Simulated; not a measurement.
# B2W3: one candidate of a structure search, part 2 of 2

Aim: relax a trial structure of B2W3 and see where it ends.

DFT PBE, scalar-relativistic, plane waves, PAW.

### 4 Full relaxation

The end of the coarse run is made exact in the group found at a tolerance of 0.06 Å and reduced to its primitive cell.

input.yaml reads:

```yaml
crystal:
  lattice:
    - [2.208480563, 1.2750668475, 3.9344362992]
    - [-2.208480563, 1.2750668475, 3.9344362992]
    - [0.0, -2.5501336951, 3.9344362992]
  atoms:
    - { symbol: B, position: [0.1998749678, 0.1998749678, 0.1998749678] }
    - { symbol: B, position: [0.8001250322, 0.8001250322, 0.8001250322] }
    - { symbol: W, position: [0.0, 0.0, 0.0] }
    - { symbol: W, position: [0.6073217965, 0.6073217965, 0.6073217965] }
    - { symbol: W, position: [0.3926782035, 0.3926782035, 0.3926782035] }
basis:
  ecutwfc: 420
kpoints:
  mp_grid: { grid: [12, 12, 12] }
hamiltonian:
  xc: pbe
scf:
  occupations: { method: gaussian, width: 0.1 }
output:
  forces: true
  stress: true
  eigenvalues: true
relax:
  adjacent_minimum: "off"
  f_tol: 0.01
  max_steps: 80
  cell: { stress_tol: 0.05 }
```

On the command line:

```console
dft run input.yaml --threads 1 --pin off --max-ram 2560MiB --backend cpu --events-out ev --progress --plain --runs-dir out
```

The log of the run:

```text
Warning: RAYON_NUM_THREADS=1 ignored (pool sized by the plan → 1); use --threads N
Engine: dft, x86_64-unknown-linux-gnu
Pseudopotentials: kind: paw
Pseudopotential: B, paw, valence charge 3, recommended cutoff 420 eV (normal), B.paw
Pseudopotential: W, paw, valence charge 14, recommended cutoff 420 eV (normal), W.paw
Functional definition: PBE
  parameter kappa = 0.804
  parameter beta = 0.06672455060314922
  exchange = pbe_x(kappa = kappa, mu = beta*pi^2/3)
  correlation = pbe_c(beta = beta)
Crystal: 5 atoms, lattice volume = 66.475 Å³
Basis set: ecut = 420 eV, 1309 PW (Γ), exchange–correlation on 64×64×64 points (8 copies of the dense FFT grid, shifted against one another)
Bands: 29, of which v1, the nominal top of the filled ones, is band 24 counted from 1 (23 counted from 0)
Symmetry: 12 space group operations
Space group: R-3m (ITA 166), of the structure as read, at distance tolerance 4.1e-5 Å
k-points: 189 of 1728
Non-local potential: B, projectors of the file, l = 0: 2, l = 1: 2, l = 2: 1
Non-local potential: W, projectors of the file, l = 0: 3, l = 1: 2, l = 2: 2, l = 3: 1
PAW form: soft (Blöchl's): semilocal exchange-correlation on the pseudo side does not see the compensation charge
PAW one-centre angular grid: B, 110 points (default); XC on 64 Gauss nodes
PAW one-centre angular grid: W, 590 points (default); XC on 64 Gauss nodes
Initial density: superposition of atomic densities (neutral atoms: chi_scale 0, normalization atom), corrected by the library's trained network
Initial wavefunctions: pseudopotential atomic-orbital guess
Functional: x = pbe(κ = 0.804, μ = 0.2195149727645171), c = pbe(β = 0.06672455060314922)
SCF iter   1: F=—  HF=-31461.621340 eV  |F-HF|=—  |Δ(HF+E_count)|=         —  Δρ=1.04e-2  dr2=1.26e-1  ethr=1.77e-3  ⟨swp⟩=4.3  Hψ=22779  notcnv=0
preconditioner: auto → Kerker (q_TF=auto, 2.584 Å⁻¹)  [metal: Δε(μ)=0.004 eV  Ē_g=5.499 eV  σ=0.100 eV  W_gap=0.02  n_scr=14 (ndim 8)  ℏωp=22.3 eV  f_vac=0.000  D(μ)=3.74/eV (n_scr^D=32)]
SCF iter   2: F=—  HF=-31461.598864 eV  |F-HF|=—  |Δ(HF+E_count)|=   2.25e-2  Δρ=3.90e-3  dr2=1.33e-2  ethr=2.63e-4  ⟨swp⟩=1.3  Hψ=7051  notcnv=0  defer=1
SCF iter   3: F=—  HF=-31461.595916 eV  |F-HF|=—  |Δ(HF+E_count)|=   2.95e-3  Δρ=1.70e-3  dr2=2.40e-3  ethr=2.77e-5  ⟨swp⟩=2.2  Hψ=7214  notcnv=0  defer=1
SCF iter   4: F=—  HF=-31461.595253 eV  |F-HF|=—  |Δ(HF+E_count)|=   6.63e-4  Δρ=3.19e-4  dr2=1.12e-4  ethr=5.01e-6  ⟨swp⟩=2.0  Hψ=7649  notcnv=0  defer=1
SCF iter   5: F=—  HF=-31461.595228 eV  |F-HF|=—  |Δ(HF+E_count)|=   2.49e-5  Δρ=1.11e-4  dr2=6.93e-6  ethr=2.34e-7  ⟨swp⟩=2.0  Hψ=7646  notcnv=0  defer=1
SCF iter   6: F=—  HF=-31461.595229 eV  |F-HF|=—  |Δ(HF+E_count)|=   6.81e-7  Δρ=1.42e-5  dr2=1.34e-7  ethr=1.44e-8  ⟨swp⟩=2.5  Hψ=7801  notcnv=0  defer=1
SCF iter   7: F=-31461.595229 eV  HF=-31461.595229 eV  |F-HF|=4.07e-10  |Δ(HF+E_count)|=   7.22e-9  Δρ=2.10e-6  dr2=2.16e-9  ethr=2.08e-10  ⟨swp⟩=6.5  Hψ=20957  notcnv=0
SCF 1 converged in 7 iterations: F = -31461.595229 eV  dr2 = 2.16e-9
relax step   1: F+E_penalty+E_count = -31461.59522913 eV  Δ(F+E_penalty+E_count) = +0.000e0 eV  max|allowed force component| = 1.500e-2 eV/Å  Δτ_max = 0.0000 Å  P = -0.068 GPa  Ω = 66.475 Å³  (7 SCF iters, dr2 threshold 1.00e-7 eV, accepted)
Crystal: 5 atoms, lattice volume = 66.499 Å³
Initial density: handed on by an earlier stage of this run
Initial wavefunctions: those handed on with the density
iter 1 solved again at ethr=5.73e-7 eV; its pass at ethr=3.10e-3 eV (dr2=2.75e-4 eV) is discarded
SCF iter   1: F=—  HF=-31461.595532 eV  |F-HF|=—  |Δ(HF+E_count)|=         —  Δρ=5.75e-4  dr2=2.81e-4  ethr=5.73e-7  ⟨swp⟩=2.0  Hψ=27693  notcnv=0
preconditioner: auto → Kerker (q_TF=auto, 2.584 Å⁻¹)  [metal: Δε(μ)=0.002 eV  Ē_g=5.471 eV  σ=0.100 eV  W_gap=0.01  n_scr=14 (ndim 8)  ℏωp=22.3 eV  f_vac=0.000  D(μ)=3.80/eV (n_scr^D=34)]
SCF iter   2: F=—  HF=-31461.595487 eV  |F-HF|=—  |Δ(HF+E_count)|=   4.54e-5  Δρ=2.84e-4  dr2=3.94e-5  ethr=5.73e-7  ⟨swp⟩=2.1  Hψ=6769  notcnv=0
SCF iter   3: F=—  HF=-31461.595478 eV  |F-HF|=—  |Δ(HF+E_count)|=   9.09e-6  Δρ=1.01e-4  dr2=7.23e-6  ethr=8.22e-8  ⟨swp⟩=2.4  Hψ=7328  notcnv=0
SCF iter   4: F=-31461.595476 eV  HF=-31461.595476 eV  |F-HF|=1.44e-7  |Δ(HF+E_count)|=   1.50e-6  Δρ=2.15e-5  dr2=2.98e-7  ethr=1.04e-9  ⟨swp⟩=3.7  Hψ=22065  notcnv=0
SCF 2 converged in 4 iterations: F = -31461.595476 eV  dr2 = 2.98e-7
relax step   2: F+E_penalty+E_count = -31461.59547633 eV  Δ(F+E_penalty+E_count) = -2.472e-4 eV  max|allowed force component| = 3.346e-2 eV/Å  Δτ_max = 0.0021 Å  P = -0.051 GPa  Ω = 66.499 Å³  energy of the carried Pulay correction = -1.593e-5 eV  (4 SCF iters, dr2 threshold 5.00e-7 eV, accepted)
Crystal: 5 atoms, lattice volume = 66.479 Å³
iter 1 solved again at ethr=6.44e-8 eV; its pass at ethr=3.10e-3 eV (dr2=3.09e-5 eV) is discarded
SCF iter   1: F=—  HF=-31461.595536 eV  |F-HF|=—  |Δ(HF+E_count)|=         —  Δρ=1.81e-4  dr2=3.17e-5  ethr=6.44e-8  ⟨swp⟩=1.4  Hψ=23908  notcnv=0
preconditioner: auto → Kerker (q_TF=auto, 2.584 Å⁻¹)  [metal: Δε(μ)=0.004 eV  Ē_g=5.472 eV  σ=0.100 eV  W_gap=0.02  n_scr=14 (ndim 8)  ℏωp=22.3 eV  f_vac=0.000  D(μ)=3.79/eV (n_scr^D=34)]
SCF iter   2: F=—  HF=-31461.595530 eV  |F-HF|=—  |Δ(HF+E_count)|=   5.86e-6  Δρ=9.73e-5  dr2=9.69e-6  ethr=6.44e-8  ⟨swp⟩=1.1  Hψ=5520  notcnv=0
SCF iter   3: F=—  HF=-31461.595528 eV  |F-HF|=—  |Δ(HF+E_count)|=   2.75e-6  Δρ=2.26e-5  dr2=7.20e-7  ethr=2.02e-8  ⟨swp⟩=2.0  Hψ=7596  notcnv=0
SCF iter   4: F=-31461.595528 eV  HF=-31461.595528 eV  |F-HF|=2.23e-8  |Δ(HF+E_count)|=   1.30e-7  Δρ=7.95e-6  dr2=4.44e-8  ethr=1.46e-10  ⟨swp⟩=4.0  Hψ=22433  notcnv=0
SCF 3 converged in 4 iterations: F = -31461.595528 eV  dr2 = 4.44e-8
relax step   3: F+E_penalty+E_count = -31461.59552753 eV  Δ(F+E_penalty+E_count) = -5.121e-5 eV  max|allowed force component| = 4.200e-3 eV/Å  Δτ_max = 0.0009 Å  P = +0.050 GPa  Ω = 66.479 Å³  energy of the carried Pulay correction = -2.413e-6 eV  (4 SCF iters, dr2 threshold 7.00e-8 eV, accepted)
Crystal: 5 atoms, lattice volume = 66.497 Å³
iter 1 solved again at ethr=7.99e-9 eV; its pass at ethr=3.10e-3 eV (dr2=3.84e-6 eV) is discarded
SCF iter   1: F=—  HF=-31461.595521 eV  |F-HF|=—  |Δ(HF+E_count)|=         —  Δρ=6.08e-5  dr2=3.66e-6  ethr=7.99e-9  ⟨swp⟩=2.4  Hψ=27733  notcnv=0
preconditioner: auto → Kerker (q_TF=auto, 2.584 Å⁻¹)  [metal: Δε(μ)=0.004 eV  Ē_g=5.470 eV  σ=0.100 eV  W_gap=0.02  n_scr=14 (ndim 8)  ℏωp=22.3 eV  f_vac=0.000  D(μ)=3.79/eV (n_scr^D=34)]
SCF iter   2: F=—  HF=-31461.595520 eV  |F-HF|=—  |Δ(HF+E_count)|=   6.19e-7  Δρ=3.14e-5  dr2=9.79e-7  ethr=7.62e-9  ⟨swp⟩=2.1  Hψ=7265  notcnv=0
SCF iter   3: F=—  HF=-31461.595520 eV  |F-HF|=—  |Δ(HF+E_count)|=   2.74e-7  Δρ=8.08e-6  dr2=9.26e-8  ethr=2.04e-9  ⟨swp⟩=2.0  Hψ=7681  notcnv=0
SCF iter   4: F=-31461.595520 eV  HF=-31461.595520 eV  |F-HF|=3.31e-9  |Δ(HF+E_count)|=   2.07e-8  Δρ=2.63e-6  dr2=5.55e-9  ethr=1.47e-11  ⟨swp⟩=3.7  Hψ=22338  notcnv=0
SCF 4 converged in 4 iterations: F = -31461.595520 eV  dr2 = 5.55e-9
relax step   4: F+E_penalty+E_count = -31461.59551996 eV  Δ(F+E_penalty+E_count) = +7.573e-6 eV  max|allowed force component| = 2.497e-4 eV/Å  Δτ_max = 0.0003 Å  P = -0.008 GPa  Ω = 66.497 Å³  energy of the carried Pulay correction = -1.470e-5 eV  (4 SCF iters, dr2 threshold 7.07e-9 eV, accepted)
Initial wavefunctions: pseudopotential atomic-orbital guess (no wavefunctions were taken with the density)
iter 1 solved again at ethr=3.77e-9 eV; its pass at ethr=3.10e-3 eV (dr2=1.81e-6 eV) is discarded
SCF iter   1: F=—  HF=-31461.595537 eV  |F-HF|=—  |Δ(HF+E_count)|=         —  Δρ=5.69e-6  dr2=7.41e-9  ethr=3.77e-9  ⟨swp⟩=4.0  Hψ=40904  notcnv=0
SCF iter   2: F=—  HF=-31461.595538 eV  |F-HF|=—  |Δ(HF+E_count)|=   9.03e-8  Δρ=3.11e-6  dr2=2.15e-9  ethr=1.54e-11  ⟨swp⟩=2.1  Hψ=7703  notcnv=0
SCF iter   3: F=—  HF=-31461.595538 eV  |F-HF|=—  |Δ(HF+E_count)|=   1.03e-9  Δρ=7.65e-7  dr2=4.27e-10  ethr=4.49e-12  ⟨swp⟩=2.4  Hψ=7790  notcnv=0
SCF iter   4: F=-31461.595538 eV  HF=-31461.595538 eV  |F-HF|=3.64e-12  |Δ(HF+E_count)|=  3.27e-11  Δρ=2.15e-7  dr2=1.45e-11  ethr=1.00e-12  ⟨swp⟩=4.3  Hψ=22104  notcnv=0
SCF 5 converged in 4 iterations: F = -31461.595538 eV  dr2 = 1.45e-11
relax step   5: F+E_penalty+E_count = -31461.59553752 eV  Δ(F+E_penalty+E_count) = -1.756e-5 eV  max|allowed force component| = 3.129e-4 eV/Å  Δτ_max = 0.0000 Å  P = -0.007 GPa  Ω = 66.497 Å³  stress off target by 1.71e-2 GPa  SCF on the basis re-selected at this cell (its energy is not comparable with the rows above)  (4 SCF iters)
basis re-selected at this cell: Δ(F+E_penalty+E_count) = -1.756e-5 eV, ΔP = +0.000 GPa vs the last step (what re-selecting the basis moved, of the pressure what is left beyond the Pulay correction that the steps carried, after the strain that the cell walked since its last selection, with what the two solves' SCF thresholds leave and, on support functions, any second-order correction that the steps lacked; it is no measure of the basis error at this ecutwfc). This SCF's stress stands 1.71e-2 GPa from its target on what of the cell is left free (relax.cell.stress_tol is 5.00e-2 GPa) and its largest allowed force component is 3.13e-4 eV/Å (relax.f_tol is 1.00e-2 eV/Å): within both
SCF converged after 4 iterations
Free energy (F): -31461.595538 eV
Harris-Foulkes:  -31461.595538 eV  (|F-HF|=3.64e-12)
Internal energy: -31461.576574 eV  (E = F + TS)
E sigma→0 (E₀):  -31461.586056 eV
Entropy (-TS):   -0.018964 eV (-3.793 meV/atom)
Fermi energy:    17.945491 eV
--- Per-component energies (eV) ---
  E_band       = -350.882191
  E_kinetic    = 1436.744336
  E_local      = -2511.275853  (includes V_loc(G=0)·N_el)
  E_nonlocal   = 28.963488
  E_hartree    = 931.690433
  E_xc         = -861.166555
  E_vxc        = -787.646824  (∫ρ·V_xc dr)
  E_paw        = -25845.183085  (= ΣΔE_a)
  E_vpaw       = -381.048027  (= ΣTr[D̂ρ^β])
  E_aug_tail   = -0.000164  (compensation charges beyond the density's cutoff)
  E_ewald      = -4641.349175
  E_smearing   = -0.018964  (= −TS)
  E_closure    = -0.000000  (closes the sum)
  Σ components = -31461.595538   (vs F -31461.595538, Δ=0.00e0)
--- Forces (eV/Å), atoms counted from 1 ---
  atom   1  B      0.00000000     0.00000000    -0.00013482
  atom   2  B      0.00000000    -0.00000000     0.00013482
  atom   3  W      0.00000000    -0.00000000     0.00000000
  atom   4  W     -0.00000000     0.00000000    -0.00031289
  atom   5  W      0.00000000    -0.00000000     0.00031289
  max |Σ_I F_I| component: 4.63e-17 eV/Å
--- Stress (GPa, compression-positive) ---
       -0.002565       0.000000       0.000000
       -0.000000      -0.002565       0.000000
       -0.000000       0.000000      -0.017069
  P = ⅓ Tr σ = -0.0074 GPa (-0.074 kbar)
--- Band table (eV; the first three rows and the last of 189) ---
  k-point 0: bands = ["-55.8327", "-55.6034", "-55.5374", "-20.4909", "-20.4909", "-20.4573", "-20.1252", "-19.9942", "-19.9942", "-19.4699", "-19.4273", "-19.4273", "7.0413", "12.7333", "12.8453", "12.8453", "13.8600", "14.7335", "14.7335", "15.8663", "16.1648", "16.1648", "17.3710", "17.7805", "17.7805", "20.2848", "20.2848", "20.7930", "20.7930"]
  k-point 1: bands = ["-55.8301", "-55.6055", "-55.5381", "-20.5114", "-20.5050", "-20.4403", "-20.1457", "-19.9791", "-19.9473", "-19.4730", "-19.4479", "-19.4276", "7.1364", "12.3233", "12.8266", "13.2299", "13.7366", "14.7723", "14.8256", "15.9599", "16.0437", "16.1060", "17.3344", "17.7924", "17.8130", "20.2204", "20.3921", "20.7151", "20.8326"]
  k-point 2: bands = ["-55.8226", "-55.6114", "-55.5399", "-20.5460", "-20.5400", "-20.4086", "-20.1696", "-19.9414", "-19.8546", "-19.5256", "-19.4629", "-19.4282", "7.4140", "11.8433", "12.7911", "13.5032", "13.6590", "14.6471", "15.0613", "15.8097", "15.9645", "16.2438", "17.2835", "17.8185", "17.8703", "20.0556", "20.3098", "20.7054", "20.9776"]
  k-point 188: bands = ["-55.8191", "-55.6140", "-55.5409", "-20.4544", "-20.4544", "-20.3602", "-20.1136", "-20.0961", "-20.0961", "-19.5942", "-19.3598", "-19.3598", "9.2577", "10.1200", "13.9901", "13.9901", "14.0159", "14.0159", "14.0475", "14.2939", "16.2969", "16.2969", "17.1715", "17.1715", "17.6815", "20.4661", "20.4661", "20.8031", "20.8031"]
--- Relaxed structure (4 steps of the walk, 4 accepted, 1 SCFs on fresh bases) ---
  F+E_penalty+E_count = -31461.59553752 eV   max|allowed force component| = 3.129e-4 eV/Å   (the final SCF, on the basis selected at the relaxed cell)
  cell:  # Å, volume = 66.4971 Å³
    - [2.2105480263820176, 1.2762604980716132, 3.9283699329444137]
    - [-2.2105480263820176, 1.2762604980716132, 3.9283699329444137]
    - [-1.6009374020800756e-33, -2.5525209961931488, 3.9283699329281947]
  atoms:
    - { symbol: B, position: [0.19974589642749685, 0.19974589642749685, 0.19974589642749685] }
    - { symbol: B, position: [0.8002541035725029, 0.8002541035725029, 0.8002541035725032] }
    - { symbol: W, position: [-1.5156204079202005e-20, -1.5156204079201915e-20, -1.5156204078750128e-20] }
    - { symbol: W, position: [0.6075336669950964, 0.6075336669950964, 0.6075336669950964] }
    - { symbol: W, position: [0.3924663330049035, 0.3924663330049035, 0.3924663330049035] }
```

Wall time 2.9 min (1 thread of AMD EPYC (Zen 3), shared host); peak memory 0.58 GiB.

The steps of the relaxation:

| step | energy from step 1 (eV/cell) | largest force component (eV/Å) | pressure (GPa) | volume (Å³) |
| --- | --- | --- | --- | --- |
| 1 | 0.0000 | 0.0150 | -0.07 | 66.48 |
| 2 | -0.0002 | 0.0335 | -0.05 | 66.50 |
| 3 | -0.0003 | 0.0042 | 0.05 | 66.48 |
| 4 | -0.0003 | 0.0003 | -0.01 | 66.50 |
| 5 | -0.0003 | 0.0003 | -0.01 | 66.50 |

Step 1 is the start. Step 5 repeats the geometry before it on a plane-wave basis chosen anew for that cell, so its energy need not be comparable with the rows above.

Lengths and angles in the start's conventional setting:

|  | before | after | change |
| --- | --- | --- | --- |
| a (Å) | 4.417 | 4.421 | +0.1 % |
| b (Å) | 4.417 | 4.421 | +0.1 % |
| c (Å) | 11.803 | 11.785 | -0.2 % |
| volume (Å³/atom) | 13.30 | 13.30 | 0.0 % |
| shortest distance (Å) | 2.276 | 2.271 | -0.2 % |
| space group (0.01 Å) | R-3m | R-3m | same |

Forces and stress were held to the start's 12 operations: a distortion of lower symmetry was not tested.

### 5 What came out

The summary covers parts 1 to 2. Changes of volume or cell count from the first structure of part 1.

| quantity | value |
| --- | --- |
| symmetry at the end (tolerance 0.05 Å) | space group R-3m (No. 166) |
| conventional cell | a = 4.421 Å, b = 4.421 Å, c = 11.785 Å, α = 90.00°, β = 90.00°, γ = 120.00° |
| volume | 13.30 Å³/atom |
| energy over the elements | +0.94 eV/atom |
| gap on the mesh | none (metal) |

The space group R-3m (No. 166) is kept, and the volume per atom grows by 7.6 % from the first guess. With a positive formation energy it can't be a ground state. No finished test with a distortion of lower symmetry is shown, so the end may be a saddle point. Spin-orbit coupling is left out for W.
